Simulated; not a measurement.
# Manganese, dhcp under revPBE: ground state and equation of state, part 3 of 3

The plan for manganese in the dhcp structure: relax it, solve it on a dense k-mesh, then scale the cell to 7 volumes from 88 to 112 % of the relaxed one and try a fit of the equation of state. The start is antiferromagnetic (alternate layers). The k-meshes are 14×14×4 for the relaxation; 19×19×5 for the dense run; 16×16×5 for the volumes.

DFT, revPBE, plane waves (420 eV) with PAW, scalar-relativistic.

## (7) The cell scaled to 100 % of its volume

input.yaml

```yaml
crystal:
  lattice:
    - [2.5010297323, 0.0, 0.0]
    - [-1.2505148661, 2.1659552838, 0.0]
    - [0.0, 0.0, 8.1115317572]
  atoms:
    - { symbol: Mn, position: [1.0, 1.0, 0.0], spin: 0.802 }
    - { symbol: Mn, position: [1.0, 1.0, 0.5], spin: 0.802 }
    - { symbol: Mn, position: [0.3333333333, 0.6666666667, 0.25], spin: -0.714 }
    - { symbol: Mn, position: [0.6666666667, 0.3333333333, 0.75], spin: -0.714 }
hamiltonian:
  xc: revpbe
  pseudopotentials:
    kind: paw
    paw:
      Mn: "pseudopotentials/Mn.paw"
basis:
  ecutwfc: 420
  fft_grid_basis: typed
kpoints:
  mp_grid: { grid: [16, 16, 5], shift: [0, 0, 0] }
magnetization:
  spin_polarized: true
scf:
  occupations: { method: fermi_dirac, width: 0.05 }
  lower_state_search: "off"
output:
  stress: true
```

Log, shortened:

```text
Warning: RAYON_NUM_THREADS=2 ignored (pool sized by the plan → 2); use --threads N
[...]
Pseudopotentials: kind: paw
Pseudopotential: Mn, paw, valence charge 15, recommended cutoff 420 eV (normal), <dir>
Functional definition: revPBE
[...]
Crystal: 4 atoms, lattice volume = 43.941 Å³
Basis set: ecut = 420 eV, 861 PW (Γ)
Bands: 38, of which v1, the nominal top of the filled ones, is band 30 counted from 1 (29 counted from 0)
Symmetry: 24 space group operations
[...]
Per-site moments (μB) at R_I (Å): [(0.8070640455202549, 1.0268979444122068), (0.8070640455202546, 1.026897944412207), (-0.7353284081159933, 1.026897944412207), (-0.7353284081159933, 1.0268979444122068)]
Free energy (F): -15608.275773 eV
[...]
E sigma→0 (E₀):  -15608.256811 eV
Entropy (-TS):   -0.037925 eV (-9.481 meV/atom)
Fermi energy:    19.853276 eV
[...]
--- Stress (GPa, compression-positive) ---
        0.478985       0.000000       0.000000
        0.000000       0.478985       0.000000
        0.000000       0.000000       0.390017
  P = ⅓ Tr σ = 0.4493 GPa (4.493 kbar)
```

Wall time 18 s (2 threads of Arm Neoverse V2, shared host); peak memory 0.46 GiB.

## (8) The cell scaled to 104 % of its volume

input.yaml, as its differences from that of step 7:

```diff
@@ -2,5 +2,5 @@
   lattice:
-    - [2.5010297323, 0.0, 0.0]
-    - [-1.2505148661, 2.1659552838, 0.0]
-    - [0.0, 0.0, 8.1115317572]
+    - [2.5339417925, 0.0, 0.0]
+    - [-1.2669708962, 2.194457964, 0.0]
+    - [0.0, 0.0, 8.2182746792]
   atoms:
```

Log, shortened:

```text
Warning: RAYON_NUM_THREADS=2 ignored (pool sized by the plan → 2); use --threads N
[...]
Pseudopotentials: kind: paw
Pseudopotential: Mn, paw, valence charge 15, recommended cutoff 420 eV (normal), <dir>
Functional definition: revPBE
[...]
Crystal: 4 atoms, lattice volume = 45.699 Å³
Basis set: ecut = 420 eV, 909 PW (Γ)
Bands: 38, of which v1, the nominal top of the filled ones, is band 30 counted from 1 (29 counted from 0)
Symmetry: 24 space group operations
[...]
Per-site moments (μB) at R_I (Å): [(1.085032883928957, 1.040411309141601), (1.0850328839289578, 1.040411309141601), (-1.0316269380940093, 1.040411309141601), (-1.031626938094009, 1.040411309141601)]
Free energy (F): -15608.241911 eV
[...]
E sigma→0 (E₀):  -15608.223262 eV
Entropy (-TS):   -0.037299 eV (-9.325 meV/atom)
Fermi energy:    18.986540 eV
[...]
--- Stress (GPa, compression-positive) ---
       -6.725202       0.000000       0.000000
        0.000000      -6.725202      -0.000000
        0.000000      -0.000000      -5.493492
  P = ⅓ Tr σ = -6.3146 GPa (-63.146 kbar)
```

Wall time 18 s (2 threads of Arm Neoverse V2, shared host); peak memory 0.46 GiB.

## (9) The cell scaled to 108 % of its volume

input.yaml, as its differences from that of step 8:

```diff
@@ -2,5 +2,5 @@
   lattice:
-    - [2.5339417925, 0.0, 0.0]
-    - [-1.2669708962, 2.194457964, 0.0]
-    - [0.0, 0.0, 8.2182746792]
+    - [2.5660204105, 0.0, 0.0]
+    - [-1.2830102052, 2.2222388621, 0.0]
+    - [0.0, 0.0, 8.3223145173]
   atoms:
@@ -28 +28,5 @@
   stress: true
+  write_density: true
+  write_potential: true
+  elf: true
+  volumetric_format: npy
```

Log, shortened:

```text
Warning: RAYON_NUM_THREADS=2 ignored (pool sized by the plan → 2); use --threads N
[...]
Pseudopotentials: kind: paw
Pseudopotential: Mn, paw, valence charge 15, recommended cutoff 420 eV (normal), <dir>
Functional definition: revPBE
[...]
Crystal: 4 atoms, lattice volume = 47.456 Å³
Basis set: ecut = 420 eV, 957 PW (Γ)
Bands: 38, of which v1, the nominal top of the filled ones, is band 30 counted from 1 (29 counted from 0)
Symmetry: 24 space group operations
[...]
Free energy (F): -15608.143936 eV
[...]
E sigma→0 (E₀):  -15608.122918 eV
Entropy (-TS):   -0.042036 eV (-10.509 meV/atom)
Fermi energy:    18.191905 eV
[...]
--- Stress (GPa, compression-positive) ---
      -11.906685       0.000000       0.000000
        0.000000     -11.906685       0.000000
        0.000000       0.000000      -9.731619
  P = ⅓ Tr σ = -11.1817 GPa (-111.817 kbar)
--- Band table (eV; the first three rows and the last of 180) ---
[...]
```

Wall time 21 s (2 threads of Arm Neoverse V2, shared host); peak memory 0.47 GiB.

## (10) The cell scaled to 112 % of its volume

input.yaml, as its differences from that of step 9:

```diff
@@ -2,5 +2,5 @@
   lattice:
-    - [2.5660204105, 0.0, 0.0]
-    - [-1.2830102052, 2.2222388621, 0.0]
-    - [0.0, 0.0, 8.3223145173]
+    - [2.5973164267, 0.0, 0.0]
+    - [-1.2986582133, 2.2493420072, 0.0]
+    - [0.0, 0.0, 8.4238161612]
   atoms:
@@ -28,5 +28 @@
   stress: true
-  write_density: true
-  write_potential: true
-  elf: true
-  volumetric_format: npy
```

Log, shortened:

```text
Warning: RAYON_NUM_THREADS=2 ignored (pool sized by the plan → 2); use --threads N
[...]
Pseudopotentials: kind: paw
Pseudopotential: Mn, paw, valence charge 15, recommended cutoff 420 eV (normal), <dir>
Functional definition: revPBE
[...]
Crystal: 4 atoms, lattice volume = 49.214 Å³
Basis set: ecut = 420 eV, 959 PW (Γ)
Bands: 38, of which v1, the nominal top of the filled ones, is band 30 counted from 1 (29 counted from 0)
Symmetry: 24 space group operations
[...]
Per-site moments (μB) at R_I (Å): [(1.685103778609983, 1.066432303908288), (1.685103778609983, 1.0664323039082877), (-1.5606996251583625, 1.066432303908288), (-1.5606996251583625, 1.0664323039082877)]
Free energy (F): -15608.006240 eV
[...]
E sigma→0 (E₀):  -15607.981602 eV
Entropy (-TS):   -0.049276 eV (-12.319 meV/atom)
Fermi energy:    17.474281 eV
[...]
--- Stress (GPa, compression-positive) ---
      -14.235998      -0.000000       0.000000
        0.000000     -14.235998       0.000000
        0.000000       0.000000     -12.147418
  P = ⅓ Tr σ = -13.5398 GPa (-135.398 kbar)
```

Run time: 20 s. Hardware: 2 threads of Arm Neoverse V2, shared host; peak memory 0.47 GiB.

## (11) Energy and pressure against volume

The cell was scaled evenly, with its shape and the fractional positions fixed.

```tsv
V (Å³/atom)	E − lowest (meV/atom)	P from the stress (GPa)	largest moment (μB)
9.667	140.8	40.57	0.00
10.106	55.1	22.80	0.00
10.546	13.1	9.09	0.32
10.985	0.0	0.45	0.81
11.425	8.4	-6.31	1.09
11.864	33.5	-11.18	1.35
12.304	68.8	-13.54	1.69
```

No single fit is made: the magnetic state changes along the curve.

## (12) Outcome

What follows sums up all 3 parts.

| quantity | value |
| --- | --- |
| space group (spins left aside) | P6_3/mmc (No. 194) |
| conventional cell | a = 2.501 Å, c = 8.112 Å (c/a = 3.243) |
| volume | 10.985 Å³/atom |
| shortest distance | 2.489 Å |
| gap on the mesh | none (levels filled in part) |
| magnetic state | ferrimagnetic, up to 0.80 μB per atom |
| relative to alpha-Mn (A12), ferrimagnetic | +83 meV/atom |

What this shows: The relaxation shrank the cell by 6.5 % in volume. Against the reference form of manganese (alpha-Mn (A12), ferrimagnetic, computed apart with the same settings) it stands 83 meV/atom higher. It ends ferrimagnetic, with up to 0.80 μB per atom. No gap shows: it is a metal or semimetal at this level. Relaxation kept the symmetry; phonons were not checked.
